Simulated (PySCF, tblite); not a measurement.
# C5H7Br: geometry, infrared bands and NMR shifts

Aim: predict the infrared bands and NMR shifts of C5H7Br (`C=C/C=C(/C)Br`).

Computed with tblite 0.8.0 and PySCF 2.14.0, with density-fitted response routines of our own, on a single molecule in the gas phase. Atoms are numbered from 0 throughout.

## Step 1: The molecule as given

13 atoms, charge 0, multiplicity 1; geometry from: force field or distance geometry start.

Bonds of the start (Å): C0–C1 1.34, C1–C2 1.43, C2–C3 1.34, C3–C4 1.50, C3–Br5 1.88, C0–H6 1.09, C0–H7 1.08, C1–H8 1.10, C2–H9 1.09, C4–H10 1.10, C4–H11 1.10, C4–H12 1.10.

## Step 2: Optimising the geometry with GFN2-xTB

Job settings and geometry (Å):

```
{"job": {"kind": "relax", "xc": "GFN2-xTB", "basis": "xTB"}, "charge": 0, "multiplicity": 1}
C      2.431300     1.083100    -0.138000
C      1.543200     0.140100     0.205100
C      0.145900     0.211300    -0.089500
C     -0.812400    -0.679400     0.210400
C     -2.253100    -0.491400    -0.150700
Br    -0.510900    -2.289100     1.142900
H      2.126400     1.982100    -0.681200
H      3.480200     0.989200     0.119300
H      1.922400    -0.735800     0.756400
H     -0.173600     1.107700    -0.631000
H     -2.599800    -1.302600    -0.810000
H     -2.412700     0.447500    -0.696200
H     -2.891100    -0.462000     0.744700
```

Command:

```sh
OMP_NUM_THREADS=1 python probes_run.py task.json out
```

The driver reads the jobs from task.json and runs them one after another.

Log:

```text
step      E/eV     max force
  0    -498.07059    1.034
  1    -498.10048    0.459
  2    -498.10980    0.225
  3    -498.11297    0.170
  4    -498.11529    0.162
  5    -498.11855    0.131
  6    -498.11980    0.108
  7    -498.12112    0.126
  8    -498.12255    0.129
  9    -498.12411    0.112
 10    -498.12495    0.071
 11    -498.12533    0.051
 12    -498.12550    0.030
 13    -498.12564    0.029
 14    -498.12578    0.034
 15    -498.12592    0.044
 16    -498.12608    0.047
 17    -498.12630    0.049
 18    -498.12657    0.047
 19    -498.12685    0.045
 20    -498.12706    0.040
 21    -498.12720    0.033
 22    -498.12733    0.036
 23    -498.12746    0.033
 24    -498.12755    0.027
 25    -498.12759    0.020
 26    -498.12761    0.011
 27    -498.12761    0.006
```

Step by step:

| step | energy from step 0 (eV) | largest force (eV/Å) |
| --- | --- | --- |
| 0 | 0.0000 | 1.0342 |
| 1 | -0.0299 | 0.4595 |
| 2 | -0.0392 | 0.2245 |
| 3 | -0.0424 | 0.1700 |
| 4 | -0.0447 | 0.1624 |
| 5 | -0.0480 | 0.1306 |
| 6 | -0.0492 | 0.1077 |
| 7 | -0.0505 | 0.1263 |
| 8 | -0.0520 | 0.1293 |
| 9 | -0.0535 | 0.1116 |
| 10 | -0.0544 | 0.0707 |
| 11 | -0.0547 | 0.0515 |
| 12 | -0.0549 | 0.0305 |
| 13 | -0.0550 | 0.0289 |
| 14 | -0.0552 | 0.0345 |
| 15 | -0.0553 | 0.0437 |
| 16 | -0.0555 | 0.0466 |
| 17 | -0.0557 | 0.0495 |
| 18 | -0.0560 | 0.0472 |
| 19 | -0.0563 | 0.0455 |
| 20 | -0.0565 | 0.0401 |
| 21 | -0.0566 | 0.0326 |
| 22 | -0.0567 | 0.0357 |
| 23 | -0.0569 | 0.0325 |
| 24 | -0.0570 | 0.0266 |
| 25 | -0.0570 | 0.0197 |
| 26 | -0.0570 | 0.0107 |
| 27 | -0.0570 | 0.0062 |

Distances of close pairs at the start and the end, largest changes first:

| bond | before (Å) | after (Å) | change (Å) |
| --- | --- | --- | --- |
| C3–Br5 | 1.885 | 1.916 | +0.031 |
| C1–H8 | 1.102 | 1.082 | -0.021 |
| C0–H6 | 1.094 | 1.078 | -0.016 |
| C1–C2 | 1.430 | 1.442 | +0.012 |
| C2–H9 | 1.095 | 1.083 | -0.011 |
| C4–H10 | 1.101 | 1.091 | -0.011 |
| C0–C1 | 1.340 | 1.330 | -0.010 |
| C4–H11 | 1.098 | 1.088 | -0.010 |

The next job starts from the end point, and lists it.

## Step 3: Vibrational analysis with GFN2-xTB

Job settings and geometry (Å):

```
{"job": {"kind": "ir", "xc": "GFN2-xTB", "basis": "xTB"}, "charge": 0, "multiplicity": 1}
C      2.432964     1.063097    -0.123518
C      1.538100     0.138041     0.210865
C      0.136934     0.247600    -0.109960
C     -0.824130    -0.628865     0.185335
C     -2.266066    -0.491201    -0.157465
Br    -0.431559    -2.246103     1.134268
H      2.151840     1.955241    -0.659432
H      3.474527     0.961178     0.125736
H      1.849220    -0.747608     0.748116
H     -0.157840     1.140210    -0.648614
H     -2.589898    -1.328179    -0.777179
H     -2.445322     0.437386    -0.694394
H     -2.873159    -0.500310     0.748512
```

Log:

```text
mode    cm-1     km/mol
  1     107.0      0.12
  2     145.0      0.94
  3     146.3      0.59
  4     211.5      0.17
  5     279.3      0.05
  6     334.9      5.27
  7     404.3      0.11
  8     519.8      2.92
  9     545.2      2.31
 10     648.9      0.92
 11     845.3      8.95
 12     889.7      7.52
 13     932.6      1.16
 14    1008.9     11.25
 15    1024.0     10.86
 16    1029.6      8.29
 17    1100.1     39.09
 18    1186.3      9.10
 19    1246.3     19.44
 20    1304.8      8.31
 21    1401.9     17.61
 22    1410.6      2.68
 23    1460.0     11.30
 24    1470.9      8.80
 25    1659.4     11.67
 26    1664.2     45.18
 27    2992.6      8.20
 28    3009.4     20.76
 29    3038.4      3.99
 30    3045.0     18.58
 31    3072.2     33.65
 32    3099.9     27.33
 33    3137.0     31.45
```

Which atoms move in the most intense modes:

| cm⁻¹ | km/mol | atoms |
| --- | --- | --- |
| 1100 | 39.1 | C3 47 %, C4 25 %, H11 14 % |
| 1246 | 19.4 | H9 64 % |
| 1664 | 45.2 | C3 44 %, C2 37 % |
| 3009 | 20.8 | H12 48 %, H10 48 % |
| 3045 | 18.6 | H9 73 %, H11 17 % |
| 3072 | 33.6 | H8 86 % |
| 3100 | 27.3 | H6 77 %, H7 16 % |
| 3137 | 31.4 | H7 76 %, H6 13 % |

## Step 4: NMR shieldings: PBE0/pcSseg-1

Settings changed since step 3:

```diff
@@ -1,2 +1,2 @@
-{"job": {"kind": "ir", "xc": "GFN2-xTB", "basis": "xTB"}, "charge": 0, "multiplicity": 1}
+{"job": {"kind": "nmr", "xc": "PBE0", "basis": "pcSseg-1"}, "charge": 0, "multiplicity": 1}
 C      2.432964     1.063097    -0.123518
```

Level: GIAO PBE0/pcSseg-1 NMR shielding, non-relativistic, gas phase.

Log:

```text
coarse grid: 50536 points
cycle   1  E = -2767.9809106023  dE = -5.289e-01  |g| = 7.714e-01  |ddm| = 3.480e+00
cycle   2  E = -2767.9557868574  dE =  2.512e-02  |g| = 6.054e-01  |ddm| = 7.506e-01
cycle   3  E = -2768.0052421606  dE = -4.946e-02  |g| = 2.851e-01  |ddm| = 6.915e-01
cycle   4  E = -2768.0261061262  dE = -2.086e-02  |g| = 7.723e-02  |ddm| = 3.058e-01
cycle   5  E = -2768.0274300726  dE = -1.324e-03  |g| = 1.432e-02  |ddm| = 8.257e-02
cycle   6  E = -2768.0274849515  dE = -5.488e-05  |g| = 5.508e-03  |ddm| = 2.438e-02
cycle   7  E = -2768.0274925743  dE = -7.623e-06  |g| = 1.529e-03  |ddm| = 6.105e-03
final grid: 106720 points
cycle   8  E = -2768.0274367333  dE =  7.890e-07  |g| = 2.396e-03  |ddm| = 4.147e-03
cycle   9  E = -2768.0274341094  dE =  2.624e-06  |g| = 4.025e-03  |ddm| = 5.241e-03
cycle  10  E = -2768.0274381953  dE = -4.086e-06  |g| = 2.421e-04  |ddm| = 3.232e-03
cycle  11  E = -2768.0274382117  dE = -1.642e-08  |g| = 3.439e-05  |ddm| = 3.172e-04
cycle  12  E = -2768.0274382119  dE = -1.555e-10  |g| = 5.543e-06  |ddm| = 2.711e-05
converged SCF energy = -2768.0274382119

GIAO shielding tensors (ppm)
atom      isotropic    diamagn.    paramagn.     s11        s22        s33       span
  0 C       60.980     253.077    -192.097    -47.612     69.381    161.171    208.783
  1 C       43.610     254.141    -210.531    -73.446     49.035    155.242    228.688
  2 C       49.679     253.934    -204.255    -50.930     73.609    126.359    177.289
  3 C       38.716     255.511    -216.795    -41.938     56.541    101.544    143.482
  4 C      155.046     245.659     -90.613    132.958    143.665    188.515     55.557
  5 Br    2060.121    3123.121   -1063.000   1491.898   1890.393   2798.072   1306.174
  6 H       26.179      31.110      -4.931     22.923     25.214     30.401      7.478
  7 H       26.181      28.409      -2.228     23.511     25.053     29.979      6.467
  8 H       24.589      31.187      -6.598     20.150     21.229     32.389     12.239
  9 H       25.185      33.985      -8.800     22.663     23.379     29.513      6.850
 10 H       29.234      27.859       1.375     24.880     28.018     34.804      9.924
 11 H       29.610      29.687      -0.077     25.082     27.715     36.034     10.952
 12 H       29.233      27.861       1.372     24.883     28.013     34.804      9.921
```

Run time: 17 s. Hardware: 1 thread of Intel Xeon Platinum 8488C, shared host; peak memory 0.81 GiB.

The references, computed at this level on geometries of the same kind, shield at (ppm): ¹H TMS 31.72, ¹³C TMS 186.9, ⁷⁹Br HBr 2622. Their shielding less the atom's gives the shift. The references are single molecules in the gas phase. Atoms listed in one row are averaged.

| atoms | environment | σ (ppm) | δ (ppm) | δ scaled to CDCl3 |
| --- | --- | --- | --- | --- |
| C3 | fully substituted alkene carbon | 38.7 | 148.2 | 127.9 |
| C1 | alkene CH | 43.6 | 143.3 | 138.0 |
| C2 | alkene CH | 49.7 | 137.2 | 132.0 |
| C0 | terminal =CH2 carbon | 61.0 | 125.9 | 121.0 |
| C4 | allylic methyl carbon | 155.0 | 31.9 | 29.2 |
| H8 | hydrogen on an alkene CH | 24.59 | 7.13 | 6.83 |
| H9 | hydrogen on an alkene CH | 25.18 | 6.53 | 6.26 |
| H6 | hydrogen on a terminal =CH2 carbon | 26.18 | 5.54 | 5.33 |
| H7 | hydrogen on a terminal =CH2 carbon | 26.18 | 5.54 | 5.32 |
| H10, H11, H12 | hydrogen on an allylic methyl carbon | 29.36 | 2.36 | 2.33 |
| Br5 | bromine bonded to C | 2060 | 562 | – |

The scaled column applies a straight-line fit of computed shieldings to shifts measured in CDCl3, with any fitted terms for Cl, Br or S neighbours (root-mean-square error 0.16 ppm for H, 1.9 ppm for C).

Charges from the same density, by scheme (e):

| atoms | Mulliken | IAO | Hirshfeld | ESP fit |
| --- | --- | --- | --- | --- |
| C0 | -0.14 | -0.31 | -0.09 | -0.40 |
| C1 | -0.15 | -0.14 | -0.05 | -0.14 |
| C2 | -0.01 | -0.17 | -0.07 | -0.08 |
| C3 | -0.32 | -0.04 | 0.02 | -0.02 |
| C4 | -0.11 | -0.42 | -0.12 | -0.44 |
| Br5 | -0.12 | -0.02 | -0.01 | -0.06 |

Mayer bond orders: C0–C1 1.91, C1–C2 1.10, C2–C3 1.73, C3–C4 1.05, C3–Br5 1.06.

## Step 5: What came out

| quantity | value |
| --- | --- |
| strongest single infrared mode (GFN2-xTB) | 1664 cm⁻¹, 45 km/mol |
| zero-point energy (GFN2-xTB) | 63.4 kcal/mol |
| ¹³C shifts against TMS (PBE0/pcSseg-1) | 148.2, 143.3, 137.2, 125.9, 31.9 ppm |
| ¹H shifts against TMS (PBE0/pcSseg-1, means over atoms taken as alike) | 7.13, 6.53, 5.54, 5.54, 2.36 ppm |
| ⁷⁹Br shifts against HBr (PBE0/pcSseg-1) | 562 ppm |

In words: Over 27 steps the energy fell by 0.057 eV; of the close pairs, C3–Br5 changed most, 1.885 to 1.916 Å. All 33 modes are real, so the xTB geometry is a minimum. The strongest single mode, at 1664 cm⁻¹, moves mainly C3 and C2. GFN2-xTB is a fitted tight-binding method: band positions and strengths are rough. Its intensities can rank the bands wrongly. C3 stands next to heavy halogen, whose spin-orbit shielding this run leaves out, so the computed shift lies too far downfield, most of all for carbon beside Br or I. At PBE0/pcSseg-1: Shielding is most anisotropic at Br5 (span 1306 ppm, paramagnetic term -1063 ppm). Spin-orbit coupling is left out, which matters for shieldings and couplings at and beside the heavy atoms.
